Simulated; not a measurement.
# RbGe2: a trial structure relaxed, part 2 of 4

Where does this trial cell of RbGe2 go when cell and atoms are let free?

DFT PBE, scalar-relativistic, plane waves, PAW. The steps go on from the part before.

**3. Rough relaxation on the coarse mesh**

input.yaml reads:

```yaml
crystal:
  lattice:
    - [3.89886627, 0.0, 0.0]
    - [0.0, 3.89886627, 0.0]
    - [0.0, 0.0, 16.54148868]
  atoms:
    - { symbol: Rb, position: [0.5, 0.5, 0.16666667] }
    - { symbol: Rb, position: [0.5, 0.5, 0.83333333] }
    - { symbol: Ge, position: [0.0, 0.0, 0.66666667] }
    - { symbol: Ge, position: [0.5, 0.5, 0.5] }
    - { symbol: Ge, position: [0.0, 0.0, 0.33333333] }
    - { symbol: Ge, position: [0.0, 0.0, 0.0] }
basis:
  ecutwfc: 420
kpoints:
  mp_grid: { grid: [4, 4, 1] }
hamiltonian:
  xc: pbe
scf:
  occupations: { method: gaussian, width: 0.1 }
  lower_state_search: "off"
output:
  forces: true
  stress: true
  eigenvalues: true
relax:
  adjacent_minimum: "off"
  f_tol: 0.04
  max_steps: 70
  cell: { stress_tol: 0.4 }
```

Run with:

```sh
dft run input.yaml --threads 1 --pin off --max-ram 2048MiB --backend cpu --events-out ev --progress --plain --runs-dir out
```

The log of the run:

```text
Warning: RAYON_NUM_THREADS=1 ignored (pool sized by the plan → 1); use --threads N
Engine: dft, aarch64-unknown-linux-gnu
Pseudopotentials: kind: paw
Pseudopotential: Rb, paw, valence charge 9, recommended cutoff 420 eV (normal), Rb.paw
Pseudopotential: Ge, paw, valence charge 14, recommended cutoff 420 eV (normal), Ge.paw
Functional definition: PBE
  parameter kappa = 0.804
  parameter beta = 0.06672455060314922
  exchange = pbe_x(kappa = kappa, mu = beta*pi^2/3)
  correlation = pbe_c(beta = beta)
Crystal: 6 atoms, lattice volume = 251.450 Å³
Basis set: ecut = 420 eV, 4959 PW (Γ), exchange–correlation on 54×54×240 points (8 copies of the dense FFT grid, shifted against one another)
Bands: 45, of which v1, the nominal top of the filled ones, is band 37 counted from 1 (36 counted from 0)
Symmetry: 16 space group operations
Space group: P4/mmm (ITA 123), of the structure as read, at distance tolerance 6.3e-5 Å
k-points: 6 of 16
Non-local potential: Rb, projectors of the file, l = 0: 3, l = 1: 2, l = 2: 2
Non-local potential: Ge, projectors of the file, l = 0: 2, l = 1: 2, l = 2: 3, l = 3: 1
PAW form: soft (Blöchl's): semilocal exchange-correlation on the pseudo side does not see the compensation charge
PAW one-centre angular grid: Rb, 110 points (default); XC on 64 Gauss nodes
PAW one-centre angular grid: Ge, 590 points (default); XC on 64 Gauss nodes
Initial density: superposition of atomic densities (neutral atoms: chi_scale 0, normalization atom), corrected by the library's trained network
Initial wavefunctions: pseudopotential atomic-orbital guess
Functional: x = pbe(κ = 0.804, μ = 0.2195149727645171), c = pbe(β = 0.06672455060314922)
SCF iter   1: F=—  HF=-23708.975410 eV  |F-HF|=—  |Δ(HF+E_count)|=         —  Δρ=3.78e-3  dr2=3.42e-1  ethr=1.77e-3  ⟨swp⟩=8.7  Hψ=1027  notcnv=0
preconditioner: auto → Kerker (q_TF=auto, 2.225 Å⁻¹)  [metal: Δε(μ)=0.057 eV  Ē_g=8.474 eV  σ=0.100 eV  W_gap=0.29  n_scr=46 (ndim 8)  ℏωp=12.8 eV  f_vac=0.000  D(μ)=12.88/eV (n_scr^D=112)]
SCF iter   2: F=—  HF=-23708.960132 eV  |F-HF|=—  |Δ(HF+E_count)|=   1.53e-2  Δρ=2.14e-3  dr2=7.80e-2  ethr=4.62e-4  ⟨swp⟩=1.0  Hψ=318  notcnv=0
SCF iter   3: F=—  HF=-23708.954146 eV  |F-HF|=—  |Δ(HF+E_count)|=   5.99e-3  Δρ=9.15e-4  dr2=1.97e-2  ethr=1.05e-4  ⟨swp⟩=1.0  Hψ=263  notcnv=0
SCF iter   4: F=—  HF=-23708.952453 eV  |F-HF|=—  |Δ(HF+E_count)|=   1.69e-3  Δρ=4.31e-4  dr2=4.70e-3  ethr=2.67e-5  ⟨swp⟩=2.0  Hψ=323  notcnv=0
SCF iter   5: F=—  HF=-23708.952359 eV  |F-HF|=—  |Δ(HF+E_count)|=   9.42e-5  Δρ=2.42e-4  dr2=4.52e-4  ethr=6.35e-6  ⟨swp⟩=1.2  Hψ=265  notcnv=0
SCF iter   6: F=—  HF=-23708.952361 eV  |F-HF|=—  |Δ(HF+E_count)|=   1.86e-6  Δρ=1.12e-4  dr2=9.63e-5  ethr=6.11e-7  ⟨swp⟩=2.0  Hψ=445  notcnv=0
SCF iter   7: F=—  HF=-23708.952380 eV  |F-HF|=—  |Δ(HF+E_count)|=   1.92e-5  Δρ=6.14e-5  dr2=6.30e-5  ethr=1.30e-7  ⟨swp⟩=2.0  Hψ=354  notcnv=0
SCF iter   8: F=—  HF=-23708.952380 eV  |F-HF|=—  |Δ(HF+E_count)|=   4.70e-7  Δρ=2.28e-5  dr2=4.04e-6  ethr=8.51e-8  ⟨swp⟩=2.0  Hψ=444  notcnv=0
SCF iter   9: F=—  HF=-23708.952379 eV  |F-HF|=—  |Δ(HF+E_count)|=   2.06e-7  Δρ=5.86e-6  dr2=2.76e-7  ethr=5.46e-9  ⟨swp⟩=2.0  Hψ=384  notcnv=0
SCF iter  10: F=-23708.952379 eV  HF=-23708.952379 eV  |F-HF|=3.68e-8  |Δ(HF+E_count)|=   2.29e-8  Δρ=3.18e-6  dr2=5.36e-8  ethr=1.35e-10  ⟨swp⟩=8.2  Hψ=978  notcnv=0
SCF 1 converged in 10 iterations: F = -23708.952379 eV  dr2 = 5.36e-8
relax step   1: F+E_penalty+E_count = -23708.95237937 eV  Δ(F+E_penalty+E_count) = +0.000e0 eV  max|allowed force component| = 9.766e-1 eV/Å  Δτ_max = 0.0000 Å  P = -4.394 GPa  Ω = 251.450 Å³  (10 SCF iters, dr2 threshold 1.00e-7 eV, accepted)
Crystal: 6 atoms, lattice volume = 231.032 Å³
Basis set: ecut = 420 eV, 4485 PW (Γ), exchange–correlation on 54×54×240 points (8 copies of the dense FFT grid, shifted against one another)
Initial density: handed on by an earlier stage of this run
Initial wavefunctions: those handed on with the density
SCF iter   1: F=—  HF=-23710.530879 eV  |F-HF|=—  |Δ(HF+E_count)|=         —  Δρ=1.60e-2  dr2=1.80e1  ethr=3.10e-3  ⟨swp⟩=7.0  Hψ=934  notcnv=0
preconditioner: auto → Resta (q_TF=auto, 2.257 Å⁻¹)  ε∞=3.3  [insulator: Δε(μ)=0.124 eV  Ē_g=8.902 eV  σ=0.100 eV  W_gap=0.62  n_scr=38 (ndim 8)  ℏωp=13.4 eV  f_vac=0.000  D(μ)=3.87/eV (n_scr^D=20)  ε∞_Penn≈3.3]
SCF iter   2: F=—  HF=-23710.997961 eV  |F-HF|=—  |Δ(HF+E_count)|=   4.67e-1  Δρ=2.36e-2  dr2=4.30e1  ethr=3.10e-3  ⟨swp⟩=3.2  Hψ=391  notcnv=0  defer=12  recentre
SCF iter   3: F=—  HF=-23710.005990 eV  |F-HF|=—  |Δ(HF+E_count)|=   9.92e-1  Δρ=6.43e-3  dr2=2.03e0  ethr=3.10e-3  ⟨swp⟩=3.0  Hψ=346  notcnv=0  defer=6
SCF iter   4: F=—  HF=-23709.937280 eV  |F-HF|=—  |Δ(HF+E_count)|=   6.87e-2  Δρ=2.89e-3  dr2=6.63e-2  ethr=2.74e-3  ⟨swp⟩=1.3  Hψ=301  notcnv=0  defer=5
SCF iter   5: F=—  HF=-23709.930370 eV  |F-HF|=—  |Δ(HF+E_count)|=   6.91e-3  Δρ=1.21e-3  dr2=1.15e-2  ethr=8.96e-5  ⟨swp⟩=2.2  Hψ=326  notcnv=0  defer=6
SCF iter   6: F=—  HF=-23709.929334 eV  |F-HF|=—  |Δ(HF+E_count)|=   1.04e-3  Δρ=6.07e-4  dr2=1.42e-3  ethr=1.55e-5  ⟨swp⟩=1.0  Hψ=262  notcnv=0  defer=6
SCF iter   7: F=—  HF=-23709.929178 eV  |F-HF|=—  |Δ(HF+E_count)|=   1.57e-4  Δρ=1.30e-4  dr2=8.66e-5  ethr=1.92e-6  ⟨swp⟩=2.0  Hψ=319  notcnv=0  defer=6
SCF iter   8: F=—  HF=-23709.929152 eV  |F-HF|=—  |Δ(HF+E_count)|=   2.61e-5  Δρ=5.48e-5  dr2=8.17e-6  ethr=1.17e-7  ⟨swp⟩=2.0  Hψ=449  notcnv=0  defer=6
SCF iter   9: F=—  HF=-23709.929152 eV  |F-HF|=—  |Δ(HF+E_count)|=   2.64e-7  Δρ=2.47e-5  dr2=4.62e-6  ethr=1.10e-8  ⟨swp⟩=2.0  Hψ=447  notcnv=0  defer=6
SCF iter  10: F=—  HF=-23709.929152 eV  |F-HF|=—  |Δ(HF+E_count)|=   4.31e-7  Δρ=5.91e-6  dr2=8.27e-7  ethr=6.24e-9  ⟨swp⟩=2.0  Hψ=297  notcnv=0  defer=6
SCF iter  11: F=-23709.929151 eV  HF=-23709.929152 eV  |F-HF|=2.68e-8  |Δ(HF+E_count)|=   1.07e-8  Δρ=2.20e-6  dr2=2.22e-8  ethr=8.11e-10  ⟨swp⟩=8.7  Hψ=937  notcnv=0
SCF 2 converged in 11 iterations: F = -23709.929151 eV  dr2 = 2.22e-8
relax step   2: F+E_penalty+E_count = -23709.92915148 eV  Δ(F+E_penalty+E_count) = -9.768e-1 eV  max|allowed force component| = 1.115e0 eV/Å  Δτ_max = 0.1949 Å  P = -4.537 GPa  Ω = 231.032 Å³  energy of the carried Pulay correction = +1.120e-3 eV  (11 SCF iters, dr2 threshold 6.00e-7 eV, accepted)
Crystal: 6 atoms, lattice volume = 214.045 Å³
Basis set: ecut = 420 eV, 4179 PW (Γ), exchange–correlation on 54×54×240 points (8 copies of the dense FFT grid, shifted against one another)
SCF iter   1: F=—  HF=-23711.303598 eV  |F-HF|=—  |Δ(HF+E_count)|=         —  Δρ=1.58e-2  dr2=1.48e1  ethr=3.10e-3  ⟨swp⟩=7.2  Hψ=1081  notcnv=0
preconditioner: auto → Kerker (q_TF=auto, 2.286 Å⁻¹)  [metal: Δε(μ)=0.053 eV  Ē_g=9.102 eV  σ=0.100 eV  W_gap=0.29  n_scr=38 (ndim 8)  ℏωp=13.9 eV  f_vac=0.000  D(μ)=5.65/eV (n_scr^D=38)]
SCF iter   2: F=—  HF=-23710.932145 eV  |F-HF|=—  |Δ(HF+E_count)|=   3.71e-1  Δρ=5.38e-3  dr2=1.32e0  ethr=3.10e-3  ⟨swp⟩=2.0  Hψ=335  notcnv=0  defer=3
preconditioner: auto → Resta (q_TF=auto, 2.286 Å⁻¹)  ε∞=3.3  [insulator: Δε(μ)=0.150 eV  Ē_g=9.100 eV  σ=0.100 eV  W_gap=0.62  n_scr=38 (ndim 8)  ℏωp=13.9 eV  f_vac=0.000  D(μ)=7.85/eV (n_scr^D=68)  ε∞_Penn≈3.3]
SCF iter   3: F=—  HF=-23710.849863 eV  |F-HF|=—  |Δ(HF+E_count)|=   8.23e-2  Δρ=5.31e-3  dr2=1.01e0  ethr=1.79e-3  ⟨swp⟩=3.0  Hψ=325  notcnv=0  defer=7
SCF iter   4: F=—  HF=-23710.831557 eV  |F-HF|=—  |Δ(HF+E_count)|=   1.83e-2  Δρ=1.59e-3  dr2=2.50e-2  ethr=1.37e-3  ⟨swp⟩=1.7  Hψ=322  notcnv=0  defer=5
SCF iter   5: F=—  HF=-23710.829741 eV  |F-HF|=—  |Δ(HF+E_count)|=   1.82e-3  Δρ=9.81e-4  dr2=6.90e-3  ethr=3.38e-5  ⟨swp⟩=1.0  Hψ=264  notcnv=0  defer=5
SCF iter   6: F=—  HF=-23710.828947 eV  |F-HF|=—  |Δ(HF+E_count)|=   7.94e-4  Δρ=2.92e-4  dr2=1.51e-3  ethr=9.33e-6  ⟨swp⟩=2.0  Hψ=304  notcnv=0  defer=5
SCF iter   7: F=—  HF=-23710.828841 eV  |F-HF|=—  |Δ(HF+E_count)|=   1.07e-4  Δρ=1.00e-4  dr2=2.50e-4  ethr=2.05e-6  ⟨swp⟩=2.0  Hψ=384  notcnv=0  defer=5
SCF iter   8: F=—  HF=-23710.828807 eV  |F-HF|=—  |Δ(HF+E_count)|=   3.39e-5  Δρ=7.48e-5  dr2=8.45e-5  ethr=3.38e-7  ⟨swp⟩=1.0  Hψ=264  notcnv=0  defer=5
SCF iter   9: F=—  HF=-23710.828804 eV  |F-HF|=—  |Δ(HF+E_count)|=   2.40e-6  Δρ=4.42e-5  dr2=3.69e-5  ethr=1.14e-7  ⟨swp⟩=1.0  Hψ=264  notcnv=0  defer=5
SCF iter  10: F=—  HF=-23710.828803 eV  |F-HF|=—  |Δ(HF+E_count)|=   1.51e-6  Δρ=1.30e-5  dr2=3.56e-6  ethr=4.99e-8  ⟨swp⟩=1.0  Hψ=264  notcnv=0  defer=5
SCF iter  11: F=-23710.828802 eV  HF=-23710.828803 eV  |F-HF|=8.82e-8  |Δ(HF+E_count)|=   1.56e-7  Δρ=1.95e-6  dr2=9.48e-8  ethr=8.11e-10  ⟨swp⟩=8.2  Hψ=1012  notcnv=0
SCF 3 converged in 11 iterations: F = -23710.828802 eV  dr2 = 9.48e-8
relax step   3: F+E_penalty+E_count = -23710.82880247 eV  Δ(F+E_penalty+E_count) = -8.997e-1 eV  max|allowed force component| = 1.134e0 eV/Å  Δτ_max = 0.1949 Å  P = -4.450 GPa  Ω = 214.045 Å³  energy of the carried Pulay correction = +2.126e-3 eV  (11 SCF iters, dr2 threshold 6.00e-7 eV, accepted)
[... from here on, the SCF cycles and remarks between the steps are left out ...]
relax step   4: F+E_penalty+E_count = -23711.69685602 eV  Δ(F+E_penalty+E_count) = -8.681e-1 eV  max|allowed force component| = 1.118e0 eV/Å  Δτ_max = 0.1950 Å  P = -3.666 GPa  Ω = 196.510 Å³  energy of the carried Pulay correction = +3.246e-3 eV  (14 SCF iters, dr2 threshold 6.00e-7 eV, accepted)
relax step   5: F+E_penalty+E_count = -23712.30175530 eV  Δ(F+E_penalty+E_count) = -6.049e-1 eV  max|allowed force component| = 7.810e-1 eV/Å  Δτ_max = 0.1950 Å  P = -2.405 GPa  Ω = 184.062 Å³  energy of the carried Pulay correction = +4.096e-3 eV  (10 SCF iters, dr2 threshold 6.00e-7 eV, accepted)
relax step   6: F+E_penalty+E_count = -23712.72365536 eV  Δ(F+E_penalty+E_count) = -4.219e-1 eV  max|allowed force component| = 7.902e-1 eV/Å  Δτ_max = 0.1949 Å  P = -0.756 GPa  Ω = 173.335 Å³  energy of the carried Pulay correction = +4.868e-3 eV  (10 SCF iters, dr2 threshold 6.00e-7 eV, accepted)
relax step   7: F+E_penalty+E_count = -23713.11127144 eV  Δ(F+E_penalty+E_count) = -3.876e-1 eV  max|allowed force component| = 5.631e-1 eV/Å  Δτ_max = 0.1900 Å  P = +0.823 GPa  Ω = 169.344 Å³  energy of the carried Pulay correction = +5.165e-3 eV  (7 SCF iters, dr2 threshold 6.00e-7 eV, accepted)
relax step   8: F+E_penalty+E_count = -23712.69396158 eV  Δ(F+E_penalty+E_count) = +4.173e-1 eV  max|allowed force component| = 4.365e0 eV/Å  Δτ_max = 0.1984 Å  P = +3.625 GPa  Ω = 170.565 Å³  energy of the carried Pulay correction = +5.074e-3 eV  (10 SCF iters, dr2 threshold 6.00e-7 eV, rejected (line search))
relax step   9: F+E_penalty+E_count = -23713.29250531 eV  Δ(F+E_penalty+E_count) = -1.812e-1 eV  max|allowed force component| = 5.298e-1 eV/Å  Δτ_max = 0.0940 Å  P = +0.286 GPa  Ω = 174.065 Å³  energy of the carried Pulay correction = +4.814e-3 eV  (10 SCF iters, accepted)
relax step  10: F+E_penalty+E_count = -23713.33459519 eV  Δ(F+E_penalty+E_count) = -4.209e-2 eV  max|allowed force component| = 2.303e-1 eV/Å  Δτ_max = 0.0953 Å  P = -0.079 GPa  Ω = 173.784 Å³  energy of the carried Pulay correction = +4.835e-3 eV  (10 SCF iters, dr2 threshold 6.00e-7 eV, accepted)
relax step  11: F+E_penalty+E_count = -23713.34938232 eV  Δ(F+E_penalty+E_count) = -1.479e-2 eV  max|allowed force component| = 3.065e-2 eV/Å  Δτ_max = 0.0721 Å  P = -0.031 GPa  Ω = 171.644 Å³  energy of the carried Pulay correction = +4.993e-3 eV  (10 SCF iters, dr2 threshold 6.00e-7 eV, accepted)
Basis set: ecut = 420 eV, 3315 PW (Γ), exchange–correlation on 50×50×180 points (8 copies of the dense FFT grid, shifted against one another)
Initial wavefunctions: pseudopotential atomic-orbital guess (no wavefunctions were taken with the density)
iter 1 solved again at ethr=1.19e-7 eV; its pass at ethr=3.10e-3 eV (dr2=8.83e-5 eV) is discarded
SCF iter   1: F=—  HF=-23713.344927 eV  |F-HF|=—  |Δ(HF+E_count)|=         —  Δρ=1.32e-4  dr2=5.62e-6  ethr=1.19e-7  ⟨swp⟩=3.8  Hψ=1900  notcnv=0
preconditioner: auto → Kerker (q_TF=auto, 2.371 Å⁻¹)  [metal: Δε(μ)=0.098 eV  Ē_g=9.942 eV  σ=0.100 eV  W_gap=0.50  n_scr=36 (ndim 8)  ℏωp=15.5 eV  f_vac=0.000  D(μ)=4.55/eV (n_scr^D=28)]
SCF iter   2: F=—  HF=-23713.344918 eV  |F-HF|=—  |Δ(HF+E_count)|=   8.49e-6  Δρ=1.17e-4  dr2=1.02e-5  ethr=7.60e-9  ⟨swp⟩=2.0  Hψ=482  notcnv=0
SCF iter   3: F=—  HF=-23713.344984 eV  |F-HF|=—  |Δ(HF+E_count)|=   6.60e-5  Δρ=4.38e-5  dr2=1.66e-6  ethr=7.60e-9  ⟨swp⟩=3.0  Hψ=527  notcnv=0
SCF iter   4: F=—  HF=-23713.344984 eV  |F-HF|=—  |Δ(HF+E_count)|=   2.27e-7  Δρ=5.36e-6  dr2=6.86e-8  ethr=2.24e-9  ⟨swp⟩=3.0  Hψ=489  notcnv=0
SCF iter   5: F=—  HF=-23713.344984 eV  |F-HF|=—  |Δ(HF+E_count)|=   4.01e-8  Δρ=1.02e-6  dr2=5.25e-9  ethr=9.27e-11  ⟨swp⟩=2.0  Hψ=482  notcnv=0
SCF iter   6: F=-23713.344984 eV  HF=-23713.344984 eV  |F-HF|=3.06e-9  |Δ(HF+E_count)|=  7.93e-10  Δρ=5.47e-7  dr2=2.95e-9  ethr=5.19e-12  ⟨swp⟩=4.7  Hψ=882  notcnv=0
SCF 12 converged in 6 iterations: F = -23713.344984 eV  dr2 = 2.95e-9
relax step  12: F+E_penalty+E_count = -23713.34498409 eV  Δ(F+E_penalty+E_count) = +4.398e-3 eV  max|allowed force component| = 3.080e-2 eV/Å  Δτ_max = 0.0000 Å  P = -0.036 GPa  Ω = 171.644 Å³  stress off target by 8.79e-2 GPa  SCF on the basis re-selected at this cell (its energy is not comparable with the rows above)  (6 SCF iters)
basis re-selected at this cell: Δ(F+E_penalty+E_count) = +4.398e-3 eV, ΔP = -0.005 GPa vs the last step (what re-selecting the basis moved, of the pressure what is left beyond the Pulay correction that the steps carried, after the strain that the cell walked since its last selection, with what the two solves' SCF thresholds leave and, on support functions, any second-order correction that the steps lacked; it is no measure of the basis error at this ecutwfc). The dense FFT grid was sized anew with the basis: this SCF ran on 25×25×90 points, the steps before it on 27×27×120, so part of this shift can come from that change (see relax.cell in the input reference). This SCF's stress stands 8.79e-2 GPa from its target on what of the cell is left free (relax.cell.stress_tol is 4.00e-1 GPa) and its largest allowed force component is 3.08e-2 eV/Å (relax.f_tol is 4.00e-2 eV/Å): within both
SCF converged after 6 iterations
Free energy (F): -23713.344984 eV
Harris-Foulkes:  -23713.344984 eV  (|F-HF|=3.06e-9)
Internal energy: -23713.322227 eV  (E = F + TS)
E sigma→0 (E₀):  -23713.333606 eV
Entropy (-TS):   -0.022757 eV (-3.793 meV/atom)
Fermi energy:    7.288004 eV
--- Per-component energies (eV) ---
  E_band       = -783.499075
  E_kinetic    = 825.568424
  E_local      = -14088.475212  (includes V_loc(G=0)·N_el)
  E_nonlocal   = 2009.187994
  E_hartree    = 6152.392380
  E_xc         = -561.813373
  E_vxc        = -529.670443  (∫ρ·V_xc dr)
  E_paw        = -13304.127949  (= ΣΔE_a)
  E_vpaw       = -1304.900115  (= ΣTr[D̂ρ^β])
  E_aug_tail   = 0.001276  (compensation charges beyond the density's cutoff)
  E_ewald      = -4746.055767
  E_smearing   = -0.022757  (= −TS)
  E_closure    = 0.000000  (closes the sum)
  Σ components = -23713.344984   (vs F -23713.344984, Δ=0.00e0)
--- Forces (eV/Å), atoms counted from 1 ---
  atom   1  Rb    -0.00000000    -0.00000000    -0.02035353
  atom   2  Rb     0.00000000     0.00000000     0.02035353
  atom   3  Ge     0.00000000     0.00000000     0.03079844
  atom   4  Ge    -0.00000000     0.00000000     0.00000000
  atom   5  Ge    -0.00000000    -0.00000000    -0.03079844
  atom   6  Ge     0.00000000     0.00000000     0.00000000
  max |Σ_I F_I| component: 1.27e-29 eV/Å
--- Stress (GPa, compression-positive) ---
       -0.087884       0.000000       0.000000
        0.000000      -0.087884       0.000000
        0.000000       0.000000       0.067366
  P = ⅓ Tr σ = -0.0361 GPa (-0.361 kbar)
--- Band table (eV; the first three rows and the last of 6) ---
  k-point 0: bands = ["-20.5062", "-20.5056", "-17.6118", "-17.5917", "-17.5732", "-17.5200", "-17.5121", "-17.5121", "-17.5086", "-17.5054", "-17.5054", "-17.4859", "-17.4737", "-17.4448", "-17.4290", "-17.4290", "-17.3914", "-17.0820", "-17.0704", "-16.9362", "-16.9362", "-16.8924", "-5.4235", "-4.6961", "-4.5781", "-4.2340", "-4.2340", "-4.2320", "-4.2320", "-1.0283", "-0.7806", "2.6640", "5.3532", "5.6964", "5.8695", "5.8695", "7.9311", "8.9978", "9.7724", "9.7724", "10.0047", "10.0047", "10.5563", "10.6029", "10.8750"]
  k-point 1: bands = ["-20.4649", "-20.4644", "-17.6100", "-17.5765", "-17.5675", "-17.5548", "-17.5291", "-17.5265", "-17.5160", "-17.4970", "-17.4927", "-17.4611", "-17.4585", "-17.4480", "-17.4382", "-17.4284", "-17.3809", "-17.0770", "-17.0722", "-16.9382", "-16.9360", "-16.8904", "-4.9187", "-4.7433", "-4.7383", "-4.5890", "-4.3028", "-4.1877", "-4.1863", "-0.4951", "-0.3740", "0.7409", "4.3080", "5.7890", "6.4271", "6.5978", "7.1277", "7.7714", "8.8128", "9.8190", "10.1955", "10.3595", "10.7475", "11.2838", "11.8805"]
  k-point 2: bands = ["-20.4228", "-20.4225", "-17.6070", "-17.5751", "-17.5644", "-17.5637", "-17.5324", "-17.5226", "-17.5176", "-17.5175", "-17.4884", "-17.4497", "-17.4488", "-17.4460", "-17.4424", "-17.4282", "-17.3727", "-17.0740", "-17.0721", "-16.9401", "-16.9358", "-16.8883", "-5.2145", "-5.1885", "-4.5238", "-4.4842", "-4.1405", "-4.1398", "-2.9994", "-1.9302", "0.1442", "0.3375", "3.7568", "4.9530", "5.2911", "7.1631", "8.0154", "8.4361", "9.0463", "9.6554", "9.8431", "9.9323", "10.7371", "10.7760", "11.0978"]
  k-point 5: bands = ["-20.3437", "-20.3433", "-17.5624", "-17.5539", "-17.5310", "-17.5244", "-17.5183", "-17.5181", "-17.5181", "-17.5157", "-17.5157", "-17.5062", "-17.4989", "-17.4689", "-17.4266", "-17.4266", "-17.3817", "-17.0782", "-17.0614", "-16.9399", "-16.9399", "-16.8848", "-5.0032", "-5.0032", "-4.9969", "-4.9969", "-4.3670", "-4.3498", "-1.5384", "-0.0711", "1.0564", "1.3540", "2.1670", "2.1670", "5.9136", "6.1151", "6.1151", "6.3105", "6.3105", "6.9932", "7.3207", "10.3734", "10.3734", "10.4018", "10.4335"]
--- Relaxed structure (11 steps of the walk, 10 accepted, 1 SCFs on fresh bases) ---
  F+E_penalty+E_count = -23713.34498409 eV   max|allowed force component| = 3.080e-2 eV/Å   (the final SCF, on the basis selected at the relaxed cell)
  cell:  # Å, volume = 171.6437 Å³
    - [3.622645622440996, 2.1414153255002662e-33, 0.0]
    - [4.758700723333924e-34, 3.6226456224409955, 0.0]
    - [0.0, 0.0, 13.07905110861922]
  atoms:
    - { symbol: Rb, position: [0.5, 0.5000000000000001, 0.20230565952940655] }
    - { symbol: Rb, position: [0.5, 0.5000000000000001, 0.7976943404705932] }
    - { symbol: Ge, position: [-5.127047680756508e-35, 1.2220656225105678e-36, 0.5973395813471413] }
    - { symbol: Ge, position: [0.5, 0.5000000000000001, 0.49999999999999994] }
    - { symbol: Ge, position: [-7.854987586794901e-36, -6.689201302163107e-36, 0.4026604186528585] }
    - { symbol: Ge, position: [4.4098881180726734e-35, -4.373708543722032e-36, 1.0487106145858734e-19] }
```

Run time: 51 s. Hardware: 1 thread of Arm Neoverse V2, shared host; peak memory 0.46 GiB.

Step by step:

| step | energy from step 1 (eV/cell) | largest force component (eV/Å) | pressure (GPa) | volume (Å³) |
| --- | --- | --- | --- | --- |
| 1 | 0.0000 | 0.9766 | -4.39 | 251.45 |
| 2 | -0.9768 | 1.1146 | -4.54 | 231.03 |
| 3 | -1.8764 | 1.1345 | -4.45 | 214.04 |
| 4 | -2.7445 | 1.1177 | -3.67 | 196.51 |
| 5 | -3.3494 | 0.7810 | -2.40 | 184.06 |
| 6 | -3.7713 | 0.7902 | -0.76 | 173.34 |
| 7 | -4.1589 | 0.5631 | 0.82 | 169.34 |
| 8 | -3.7416 | 4.3646 | 3.62 | 170.57 |
| 9 | -4.3401 | 0.5298 | 0.29 | 174.06 |
| 10 | -4.3822 | 0.2303 | -0.08 | 173.78 |
| 11 | -4.3970 | 0.0306 | -0.03 | 171.64 |
| 12 | -4.3926 | 0.0308 | -0.04 | 171.64 |

Step 1 is the start. Step 12 repeats the geometry before it on a plane-wave basis chosen anew for that cell, so its energy need not be comparable with the rows above. Step 8 was tried and not accepted.

|  | before | after | change |
| --- | --- | --- | --- |
| a (Å) | 3.899 | 3.623 | -7.1 % |
| b (Å) | 3.899 | 3.623 | -7.1 % |
| c (Å) | 16.541 | 13.079 | -20.9 % |
| volume (Å³/atom) | 41.91 | 28.61 | -31.7 % |
| shortest distance (Å) | 3.899 | 2.546 | -34.7 % |
| space group (0.01 Å) | P4/mmm | P4/mmm | same |

The run keeps the 16 symmetry operations of the start, so it could not have lowered the symmetry.

(Part 2 of 4 ends here.)
